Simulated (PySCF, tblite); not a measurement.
# C₃H₈BClN₂: geometry, infrared bands and NMR shifts

Wanted: the infrared bands and NMR shifts of C₃H₈BClN₂ (`C=CCNB(N)Cl`), by calculation.

The runs use tblite 0.8.0 and PySCF 2.14.0, with density-fitted response routines of our own; the level of theory stands in each step. All values are computed, except where a source is named. Atoms are numbered from 0 throughout.

## (1) Starting geometry

15 atoms, charge 0, multiplicity 1; geometry from: force field or distance geometry start.

Bonds of the start (Å): C0–C1 1.32, C1–C2 1.49, C2–N3 1.41, N3–B4 1.50, B4–N5 1.51, B4–Cl6 1.85, C0–H7 1.10, C0–H8 1.09, C1–H9 1.09, C2–H10 1.12, C2–H11 1.12, N3–H12 1.02, N5–H13 1.05, N5–H14 1.04.

## (2) Geometry optimisation with GFN2-xTB

The job: settings as JSON, then the geometry in Å.

```
{"job": {"kind": "relax", "xc": "GFN2-xTB", "basis": "xTB"}, "charge": 0, "multiplicity": 1}
C     -2.501100     0.327100     0.388700
C     -1.215900     0.623700     0.362500
C     -0.411200     0.578500    -0.890800
N      0.658600    -0.342000    -0.857500
B      1.682000    -0.122800     0.210900
N      2.263000    -1.325900     0.920600
Cl     2.209100     1.573000     0.720900
H     -2.998700     0.062700    -0.552300
H     -3.038100     0.366600     1.332400
H     -0.719800     0.886200     1.300100
H     -0.097400     1.637600    -1.066100
H     -1.133900     0.233600    -1.679500
H      1.021300    -0.645300    -1.762000
H      2.752400    -1.921200     0.209500
H      1.525300    -1.923900     1.340700
```

Command:

```bash
> OMP_NUM_THREADS=1 python probes_run.py task.json out
```

One launch serves the whole session: the jobs run in the order shown.

Standard output:

```text
step      E/eV     max force
  0    -601.98005    3.008
  1    -602.21572    1.426
  2    -602.32730    1.010
  3    -602.40024    0.930
  4    -602.43910    0.552
  5    -602.46618    0.619
  6    -602.49403    0.608
  7    -602.54744    0.634
  8    -602.59291    0.766
  9    -602.63678    0.635
 10    -602.68277    0.526
 11    -602.72338    0.659
 12    -602.76916    0.619
 13    -602.79116    0.943
 14    -602.80977    0.504
 15    -602.82724    0.355
 16    -602.84405    0.323
 17    -602.85586    0.377
 18    -602.86905    0.327
 19    -602.88317    0.289
 20    -602.90017    0.353
 21    -602.91986    0.375
 22    -602.94019    0.445
 23    -602.96102    0.352
 24    -602.97834    0.849
 25    -603.00216    0.348
 26    -603.02198    0.459
 27    -603.04054    0.419
 28    -603.05180    0.605
 29    -603.07223    0.422
 30    -603.11517    0.676
 31    -603.17733    1.069
 32    -603.26812    1.044
 33    -603.27442    2.051
 34    -603.38700    1.136
 35    -603.44129    0.553
 36    -603.48003    0.789
 37    -603.51283    0.724
 38    -603.55085    0.415
 39    -603.57723    0.300
 40    -603.58737    0.261
 41    -603.59648    0.203
 42    -603.60040    0.281
 43    -603.60379    0.104
 44    -603.60576    0.122
 45    -603.60752    0.112
 46    -603.60931    0.115
 47    -603.61071    0.118
 48    -603.61170    0.111
 49    -603.61282    0.113
 50    -603.61420    0.133
 51    -603.61567    0.116
 52    -603.61684    0.071
 53    -603.61767    0.076
 54    -603.61839    0.070
 55    -603.61903    0.047
 56    -603.61953    0.043
 57    -603.61992    0.052
 58    -603.62036    0.065
 59    -603.62096    0.066
 60    -603.62177    0.075
 61    -603.62291    0.098
 62    -603.62456    0.096
 63    -603.62649    0.104
 64    -603.62844    0.100
 65    -603.63051    0.126
 66    -603.63247    0.149
 67    -603.63440    0.138
 68    -603.63610    0.106
 69    -603.63760    0.137
 70    -603.63897    0.103
 71    -603.64045    0.091
 72    -603.64251    0.111
 73    -603.64409    0.134
 74    -603.64608    0.131
 75    -603.64803    0.127
 76    -603.64998    0.123
 77    -603.65193    0.131
 78    -603.65298    0.138
 79    -603.65469    0.148
 80    -603.65650    0.110
 81    -603.65789    0.061
 82    -603.65939    0.110
 83    -603.66028    0.082
 84    -603.66117    0.080
 85    -603.66241    0.080
 86    -603.66340    0.082
 87    -603.66433    0.098
 88    -603.66510    0.078
 89    -603.66595    0.079
 90    -603.66662    0.066
 91    -603.66735    0.060
 92    -603.66791    0.051
 93    -603.66817    0.035
 94    -603.66838    0.036
 95    -603.66865    0.048
 96    -603.66880    0.045
 97    -603.66892    0.032
 98    -603.66901    0.022
 99    -603.66908    0.029
100    -603.66915    0.038
101    -603.66923    0.029
102    -603.66932    0.026
103    -603.66942    0.024
104    -603.66950    0.036
105    -603.66960    0.040
106    -603.66968    0.037
107    -603.66975    0.025
108    -603.66980    0.017
109    -603.66986    0.016
110    -603.66991    0.014
111    -603.66994    0.014
112    -603.66997    0.013
113    -603.67001    0.016
114    -603.67007    0.021
115    -603.67013    0.025
116    -603.67020    0.025
117    -603.67026    0.020
118    -603.67034    0.020
119    -603.67044    0.019
120    -603.67053    0.022
121    -603.67061    0.019
122    -603.67071    0.025
123    -603.67084    0.029
124    -603.67096    0.024
125    -603.67103    0.018
126    -603.67106    0.021
127    -603.67110    0.021
128    -603.67120    0.025
129    -603.67139    0.034
130    -603.67168    0.041
131    -603.67193    0.032
132    -603.67203    0.023
133    -603.67204    0.019
134    -603.67207    0.012
135    -603.67208    0.011
136    -603.67211    0.010
137    -603.67212    0.009
138    -603.67214    0.010
139    -603.67215    0.012
140    -603.67218    0.015
141    -603.67221    0.019
142    -603.67224    0.018
143    -603.67226    0.010
144    -603.67227    0.008
```

Relaxation path: (not every step is listed)

```
step  energy from step 0 (eV)  largest force (eV/Å)
   0                   0.0000                3.0084
   1                  -0.2357                1.4262
   2                  -0.3473                1.0104
   3                  -0.4202                0.9303
   4                  -0.4591                0.5517
   5                  -0.4861                0.6187
   6                  -0.5140                0.6076
   7                  -0.5674                0.6336
   8                  -0.6129                0.7660
  21                  -0.9398                0.3746
  34                  -1.4069                1.1361
  47                  -1.6307                0.1176
  60                  -1.6417                0.0752
  73                  -1.6640                0.1336
  86                  -1.6834                0.0825
  99                  -1.6890                0.0295
 112                  -1.6899                0.0130
 125                  -1.6910                0.0177
 138                  -1.6921                0.0105
 139                  -1.6921                0.0120
 140                  -1.6921                0.0153
 141                  -1.6922                0.0188
 142                  -1.6922                0.0181
 143                  -1.6922                0.0104
 144                  -1.6922                0.0082
```

Distances of close pairs at the start and the end, largest changes first:

```
  bond  before (Å)  after (Å)  change (Å)
 B4–N5       1.513      1.402      -0.111
B4–Cl6       1.848      1.751      -0.097
 N3–B4       1.496      1.399      -0.097
N5–H13       1.049      1.004      -0.045
 C2–N3       1.412      1.451      +0.040
N5–H14       1.038      1.004      -0.035
C2–H11       1.124      1.097      -0.027
C2–H10       1.118      1.094      -0.025
```

The next job starts from the end point, and lists it.

## (3) Infrared spectrum with GFN2-xTB

The job: settings as JSON, then the geometry in Å.

```
{"job": {"kind": "ir", "xc": "GFN2-xTB", "basis": "xTB"}, "charge": 0, "multiplicity": 1}
C     -2.843579     0.537018    -0.046611
C     -1.581516     0.600219     0.332127
C     -0.415332     0.669356    -0.609736
N      0.540082    -0.388271    -0.335833
B      1.835521    -0.267287     0.178502
N      2.637314    -1.378306     0.474326
Cl     2.511887     1.323730     0.456414
H     -3.122529     0.549580    -1.087869
H     -3.652211     0.484427     0.662281
H     -1.313448     0.584701     1.380099
H      0.102392     1.624128    -0.479603
H     -0.763977     0.599115    -1.647116
H      0.149123    -1.307411    -0.474383
H      2.337565    -2.328048     0.351218
H      3.574293    -1.294960     0.824271
```

Standard output:

```text
mode    cm-1     km/mol
  1      38.2      0.59
  2      53.9      1.51
  3      97.8      0.69
  4     175.1      3.05
  5     280.9      1.02
  6     330.0      0.42
  7     393.2      1.14
  8     413.0    137.27
  9     435.9     36.52
 10     451.2      3.41
 11     459.1      2.97
 12     552.1     12.10
 13     575.2    132.39
 14     644.2      3.93
 15     821.6     10.68
 16     897.4     13.45
 17     914.7     17.29
 18     957.5     15.14
 19    1022.2     11.25
 20    1064.8    103.12
 21    1122.7     16.50
 22    1180.1     23.65
 23    1203.4    103.22
 24    1263.6     12.49
 25    1292.8     46.33
 26    1329.4     22.49
 27    1413.6      0.79
 28    1450.5     18.72
 29    1464.9    288.42
 30    1525.2    291.37
 31    1716.9     10.63
 32    2911.0     52.17
 33    2957.0     16.29
 34    3065.0     27.95
 35    3097.1     26.26
 36    3125.0     48.44
 37    3457.2      4.16
 38    3523.5      9.42
 39    3564.4      6.59
```

Which atoms move in the most intense modes:

```
cm⁻¹  km/mol                                atoms
 413   137.3          H13 63 %, H14 19 %, N5 15 %
 575   132.4                    H12 72 %, N3 16 %
1065   103.1            C2 24 %, B4 22 %, N3 17 %
1203   103.2  B4 30 %, H12 22 %, C2 12 %, N3 12 %
1465   288.4                     B4 30 %, N3 29 %
1525   291.4          H13 35 %, H14 35 %, N5 18 %
2911    52.2                             H11 93 %
3125    48.4                     H8 67 %, H7 22 %
```

## (4) NMR shieldings: PBE0/pcSseg-1

Same as in step 3 but for these lines:

```diff
@@ -1,2 +1,2 @@
-{"job": {"kind": "ir", "xc": "GFN2-xTB", "basis": "xTB"}, "charge": 0, "multiplicity": 1}
+{"job": {"kind": "nmr", "xc": "PBE0", "basis": "pcSseg-1"}, "charge": 0, "multiplicity": 1}
 C     -2.843579     0.537018    -0.046611
```

With the program's defaults for keys left out, this is: GIAO PBE0/pcSseg-1 NMR shielding, non-relativistic, gas phase.

Standard output:

```text
coarse grid: 13056 points
cycle   1  E = -713.1958204040  dE =  8.652e-01  |g| = 4.948e-01  |ddm| = 3.352e+00
cycle   2  E = -713.1931819550  dE =  2.638e-03  |g| = 5.363e-01  |ddm| = 7.570e-01
cycle   3  E = -713.2542058715  dE = -6.102e-02  |g| = 6.110e-02  |ddm| = 3.723e-01
cycle   4  E = -713.2549890369  dE = -7.832e-04  |g| = 2.255e-02  |ddm| = 7.103e-02
cycle   5  E = -713.2550931410  dE = -1.041e-04  |g| = 4.380e-03  |ddm| = 1.958e-02
cycle   6  E = -713.2550968973  dE = -3.756e-06  |g| = 2.009e-03  |ddm| = 5.090e-03
final grid: 121544 points
cycle   7  E = -713.2895111070  dE = -3.379e-05  |g| = 9.556e-03  |ddm| = 2.577e-02
cycle   8  E = -713.2894981774  dE =  1.293e-05  |g| = 1.206e-02  |ddm| = 1.602e-02
cycle   9  E = -713.2895318367  dE = -3.366e-05  |g| = 1.832e-03  |ddm| = 9.548e-03
cycle  10  E = -713.2895326318  dE = -7.951e-07  |g| = 3.354e-04  |ddm| = 1.516e-03
cycle  11  E = -713.2895326562  dE = -2.431e-08  |g| = 1.090e-04  |ddm| = 2.978e-04
cycle  12  E = -713.2895326586  dE = -2.489e-09  |g| = 2.340e-05  |ddm| = 9.234e-05
cycle  13  E = -713.2895326588  dE = -1.226e-10  |g| = 6.126e-06  |ddm| = 2.447e-05
converged SCF energy = -713.2895326588

GIAO shielding tensors (ppm)
atom      isotropic    diamagn.    paramagn.     s11        s22        s33       span
  0 C       66.774     253.271    -186.496    -44.836     83.951    161.208    206.044
  1 C       37.051     256.666    -219.615    -84.967     48.426    147.694    232.661
  2 C      134.890     243.718    -108.828    112.922    137.772    153.976     41.054
  3 N      177.854     323.119    -145.265    125.678    184.836    223.049     97.370
  4 B       76.536     194.261    -117.725     52.152     82.321     95.134     42.982
  5 N      203.424     315.976    -112.552    161.385    196.416    252.472     91.087
  6 Cl     932.053    1149.428    -217.375    804.965    987.653   1003.541    198.576
  7 H       26.374      30.710      -4.336     22.875     25.816     30.432      7.558
  8 H       26.501      28.819      -2.318     23.459     25.487     30.557      7.098
  9 H       25.650      32.354      -6.703     22.350     24.843     29.758      7.408
 10 H       27.221      30.277      -3.056     22.028     28.403     31.232      9.204
 11 H       28.362      30.918      -2.556     23.531     27.621     33.935     10.404
 12 H       29.551      35.376      -5.824     22.042     30.436     36.176     14.134
 13 H       29.623      31.359      -1.735     22.974     26.748     39.148     16.174
 14 H       29.275      29.063       0.211     22.464     27.106     38.255     15.792
```

Run time: 37 s. Hardware: 1 thread of Arm Neoverse N1, shared host; peak memory 0.85 GiB.

The references, computed at this level on geometries of the same kind, shield at (ppm): 1H TMS 31.72, 13C TMS 186.9, 15N NH3 267.7, 11B BF3·OEt2 100.1, 35Cl HCl 950. Their shielding less the atom's gives the shift. The references are single molecules in the gas phase, so shifts against H2O, NH3, PH3, H3PO4 or CFCl3 are not on the usual liquid scales and can be off by tens of ppm. Atoms listed in one row are averaged.

```
   atoms                                 environment  σ (ppm)  δ (ppm)  δ scaled to CDCl3
      C1                                   alkene CH     37.1    149.9              144.4
      C0                        terminal =CH2 carbon     66.8    120.2              115.4
      C2                 allylic sp3 CH2 bonded to N    134.9     52.0               48.9
      H9                    hydrogen on an alkene CH    25.65     6.07               5.82
      H7          hydrogen on a terminal =CH2 carbon    26.37     5.34               5.14
      H8          hydrogen on a terminal =CH2 carbon    26.50     5.22               5.02
H10, H11  hydrogen on an allylic sp3 CH2 bonded to N    27.79     3.93               3.81
H13, H14          hydrogen on a nitrogen bonded to B    29.45     2.27                  –
     H12       hydrogen on a nitrogen bonded to C, B    29.55     2.17                  –
      N3                  nitrogen bonded to C, B, H    177.9     89.9                  –
      N5                   nitrogen bonded to B, 2 H    203.4     64.3                  –
      B4                     boron bonded to Cl, 2 N     76.5     23.5                  –
     Cl6                        chlorine bonded to B      932       18                  –
```

The scaled column applies a straight-line fit of computed shieldings to shifts measured in CDCl3, with any fitted terms for Cl, Br or S neighbours (root-mean-square error 0.16 ppm for H, 1.9 ppm for C).

The run also stored atomic charges by several schemes (e):

```
atoms  Mulliken    IAO  Hirshfeld  ESP fit
   C0     -0.15  -0.33      -0.11    -0.51
   C1     -0.26  -0.14      -0.04    -0.10
   C2      0.03  -0.15      -0.02     0.07
   N3     -0.53  -0.43      -0.19    -0.63
   B4      0.52   0.24       0.17     0.50
   N5     -0.47  -0.60      -0.27    -0.98
  Cl6     -0.30  -0.14      -0.11    -0.21
```

Mayer bond orders: C0–C1 1.97, C1–C2 1.03, C2–N3 0.95, N3–B4 1.19, B4–N5 1.25, B4–Cl6 0.97.

## (5) What came out

| quantity | value |
| --- | --- |
| strongest single infrared mode (GFN2-xTB) | 1525 cm⁻¹, 291 km/mol |
| zero-point energy (GFN2-xTB) | 73.3 kcal/mol |
| 13C shifts against TMS (PBE0/pcSseg-1) | 149.9, 120.2, 52.0 ppm |
| 1H shifts against TMS (PBE0/pcSseg-1, means over atoms taken as alike) | 6.07, 5.34, 5.22, 3.93, 2.27, 2.17 ppm |
| 15N shifts against NH3 (PBE0/pcSseg-1) | 89.9, 64.3 ppm |
| 11B shifts against BF3·OEt2 (PBE0/pcSseg-1) | 23.5 ppm |
| 35Cl shifts against HCl (PBE0/pcSseg-1) | 18 ppm |

In words: Over 144 steps the energy fell by 1.692 eV; of the close pairs, B4–N5 changed most, 1.513 to 1.402 Å. All 39 modes are real, so the xTB geometry is a minimum. The strongest single mode, at 1525 cm⁻¹, is carried by H13, H14, N5. Unscaled tight-binding wavenumbers are off by several per cent, some by more. Its intensities can rank the bands wrongly. At PBE0/pcSseg-1: The widest tensor belongs to C1: span 233 ppm, with a paramagnetic part of -220 ppm.
